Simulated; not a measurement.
# Cs2ScInBr6: the cost of one run

Computed with an electronic-structure code (DFT PBE, scalar-relativistic, plane waves, PAW, unless a step's input says otherwise).

### Step 1. The structure to begin with

It takes space group Fm-3m (No. 225, cubic). The conventional cell has a = 11.685 Å, b = 11.685 Å, c = 11.685 Å, α = 90.00°, β = 90.00°, γ = 90.00°. Cs (site symmetry -43m) has 12 Br at 4.14 Å as nearest neighbours. Sc (site symmetry m-3m) is surrounded by 6 Br at 2.67 Å. In (site symmetry m-3m) is surrounded by 6 Br at 3.17 Å. Br (site symmetry 4mm) is surrounded by 1 Sc at 2.67 Å and 1 In at 3.17 Å.

Structure file:

```
Cs Sc In Br
1.0
     0.00000    5.84252    5.84252
     5.84252    0.00000    5.84252
     5.84252    5.84252    0.00000
Cs Sc In Br
2 1 1 6
Direct
  0.75000 0.75000 0.75000
  0.25000 0.25000 0.25000
  0.00000 0.00000 0.00000
  0.50000 0.50000 0.50000
  0.77124 0.22876 0.22876
  0.22876 0.22876 0.77124
  0.22876 0.77124 0.77124
  0.22876 0.77124 0.22876
  0.77124 0.22876 0.77124
  0.77124 0.77124 0.22876
```

(A quick probe on a coarse mesh, which set the mesh and smearing, is not shown.)

### Step 3. The relaxation

The input, input.yaml:

```yaml
crystal:
  lattice:
    - [0.0, 5.842519, 5.842519]
    - [5.842519, 0.0, 5.842519]
    - [5.842519, 5.842519, 0.0]
  atoms:
    - { symbol: Cs, position: [0.75, 0.75, 0.75] }
    - { symbol: Cs, position: [0.25, 0.25, 0.25] }
    - { symbol: Sc, position: [0.0, 0.0, 0.0] }
    - { symbol: In, position: [0.5, 0.5, 0.5] }
    - { symbol: Br, position: [0.771242, 0.228758, 0.228758] }
    - { symbol: Br, position: [0.228758, 0.228758, 0.771242] }
    - { symbol: Br, position: [0.228758, 0.771242, 0.771242] }
    - { symbol: Br, position: [0.228758, 0.771242, 0.228758] }
    - { symbol: Br, position: [0.771242, 0.228758, 0.771242] }
    - { symbol: Br, position: [0.771242, 0.771242, 0.228758] }
basis:
  ecutwfc: 420
kpoints:
  mp_grid: { grid: [4, 4, 4] }
hamiltonian:
  xc: pbe
scf:
  occupations: { method: gaussian, width: 0.02 }
output:
  forces: true
  stress: true
  eigenvalues: true
relax:
  adjacent_minimum: "off"
  f_tol: 0.01
  max_steps: 80
  cell: { stress_tol: 0.05 }
```

The run is started by

```bash
$ dft run input.yaml --threads 1 --pin off --max-ram 2560MiB --backend cpu --events-out ev --progress --plain --runs-dir out
```

**Question.** How long does this run take on 1 thread of Arm Neoverse V1, shared host, and how much memory does it need?

About 41 s, with a peak of 0.72 GiB.
